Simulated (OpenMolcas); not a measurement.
# A workflow on Si2NH5F (SMILES N[Si](F)[SiH3])

We compute the energy (ROHF/ANO-R0), then the energy (CASSCF(3,3)/ANO-R1), then an energy scan (CASPT2(3,3)/ANO-R1), then the energy along one coordinate (SC-NEVPT2(3,3)/ANO-R1), then an energy scan (MC-PDFT[tPBE](3,3)/ANO-R1) of Si2NH5F. 

The results are computed with OpenMolcas 26.06.

### Step 1. The molecule

Si2NH5F has 9 atoms, charge 0, and is taken as a doublet. As SMILES, `N[Si](F)[SiH3]`. The coordinates come from a PBE0-D4/def2-TZVP relaxation. This is one conformer, not always the lowest.

Bond lengths: N1–Si2 1.703 Å, Si2–F3 1.616 Å, Si2–Si4 2.346 Å, N1–H5 1.007 Å, N1–H6 1.008 Å, Si4–H7 1.485 Å, Si4–H8 1.492 Å, Si4–H9 1.486 Å. Some angles: N1–Si2–F3 112.7°, N1–Si2–Si4 109.4°, F3–Si2–Si4 108.8°, Si2–N1–H5 122.8°, Si2–N1–H6 123.0°, Si2–Si4–H7 109.3°, Si2–Si4–H8 112.4°, Si2–Si4–H9 108.4°, H5–N1–H6 112.1°, H7–Si4–H8 108.9°.

### Step 2. A single-point energy at ROHF/ANO-R0 (sfX2C) (run 1)

geom.xyz

```xyz
9

N     -0.977000     1.372900    -0.683600
Si    -0.847900    -0.322400    -0.578100
F     -0.495500    -1.010700    -1.997200
Si     0.823900    -0.883000     0.969100
H     -1.742300     1.833700    -1.147400
H     -0.198200     1.993200    -0.528800
H      1.132000    -2.331800     0.856500
H      2.078500    -0.103500     0.756900
H      0.315000    -0.594800     2.335600
```

step1.inp

```
&GATEWAY
  COORD = geom.xyz
  BASIS = ANO-R0
  GROUP = NoSym

&SEWARD

&SCF
  UHF
  SPIN = 2
  PRORBITALS = 0

&RASSCF
  FILEORB = $Project.UnaOrb
  SPIN = 2
  NACTEL = 1 0 0
  INACTIVE = 24
  RAS2 = 1
  OUTORBITALS = Canonical
  ORBLISTING = Nothing
```

The run is started by

```
$ export MOLCAS_MEM=1860
$ pymolcas step1.inp > step1.log
```

The log of the run (excerpt; [...] marks lines left out):

```text
--- Start Module: gateway ---
[...]
--- Stop Module: gateway /rc=_RC_ALL_IS_WELL_ ---
[...]
      Basis functions           33
[...]
--- Start Module: scf ---
[...]
       Convergence after  15 Iterations
[...]
::    Total SCF energy                               -735.3012567344
[...]
      Total spin, S                                     0.5039152997
[...]
--- Stop Module: scf /rc=_RC_ALL_IS_WELL_ ---
[...]
--- Start Module: rasscf ---
[...]
      Number of active orbitals                  1
[...]
      Spin quantum number                      0.5
[...]
      Active orbitals                            1
[...]
      Number of CSFs                             1
[...]
      Number of root(s) required                 1
[...]
      Convergence after 10 iterations
[...]
      printout of CI-coefficients larger than  0.05 for root  1
      energy=    -735.299838
      conf/sym  1     Coeff  Weight
             1  u   1.00000 1.00000
      Natural orbitals and occupation numbers for root  1
      sym 1:   1.000000
      ************************************************************************************************************************
      *                                                    Final results                                                     *
[...]
::    RASSCF root number  1 Total energy:   -735.29983787
[...]
      Total electronic charge=   49.000000
      Total            charge=   -0.000000
[...]
      Dipole Moment (debye):
      Origin of the operator (angstrom)=   -0.2359   -0.3500   -0.3648
                   X= -2.1568E+00               Y=  1.8181E+00               Z= -1.6546E+00           Total=  3.2703E+00
      Quadrupole Moment (debye*angstrom):
[...]
--- Stop Module: rasscf /rc=_RC_ALL_IS_WELL_ ---
[...]
```

Wall time 6.3 s (1 thread of Intel Xeon Platinum 8259CL at 2.50GHz (Skylake/Cascade Lake), shared host); peak memory 0.38 GiB.

### Step 3. The energy at CASSCF(3,3)/ANO-R1 (sfX2C, RICD fitting) (run 2)

geom.xyz is that of step 2.

step2.inp

```
>>> EXPORT MOLCAS_PRINT=2
&GATEWAY
Coord
geom.xyz
Basis
ANO-R0
Group
NoSym
&SEWARD
&RASSCF
FileOrb
$CurrDir/step1.RasOrb
Alter
2
1 16 24
1 26 33
Spin
2
Nactel
3 0 0
Inactive
23
Ras2
3
OrbListing
Nothing
>>> COPY $Project.RunFile RUNFIL1
>>> COPY $Project.RasOrb INPORB
&GATEWAY
Coord
geom.xyz
Basis
ANO-R1
Group
NoSym
RICD
&SEWARD
>>> COPY $Project.RunFile RUNFIL2
&EXPBAS
&RASSCF
FileOrb
$Project.ExpOrb
Spin
2
Nactel
3 0 0
Inactive
23
Ras2
3
OrbListing
Nothing
```

The run is started by

```
$ export MOLCAS_MEM=1860
$ pymolcas step2.inp > step2.log
```

The log of the run (excerpt; [...] marks lines left out):

```text
--- Start Module: gateway ---
[...]
      Basis functions           33
[...]
      Number of active orbitals                  3
[...]
      Spin quantum number                      0.5
[...]
      Active orbitals                            3
[...]
      Number of CSFs                             8
[...]
      Number of root(s) required                 1
[...]
      Convergence after 20 iterations
[...]
      printout of CI-coefficients larger than  0.05 for root  1
      energy=    -735.312543
      conf/sym  111     Coeff  Weight
             1  2u0   0.99550 0.99102
             8  0u2   0.08758 0.00767
      Natural orbitals and occupation numbers for root  1
      sym 1:   1.982622   1.000202   0.017176
      ************************************************************************************************************************
      *                                                    Final results                                                     *
[...]
::    RASSCF root number  1 Total energy:   -735.31254304
[...]
      Basis functions           89
[...]
      Convergence after 30 iterations
[...]
::    RASSCF root number  1 Total energy:   -736.11945582
[...]
      Total electronic charge=   49.000000
      Total            charge=   -0.000000
[...]
```

Run time: 20 s. Hardware: 1 thread of Intel Xeon Platinum 8259CL at 2.50GHz (Skylake/Cascade Lake), shared host; peak memory 0.38 GiB.

(Continued in part 2 of 4.)
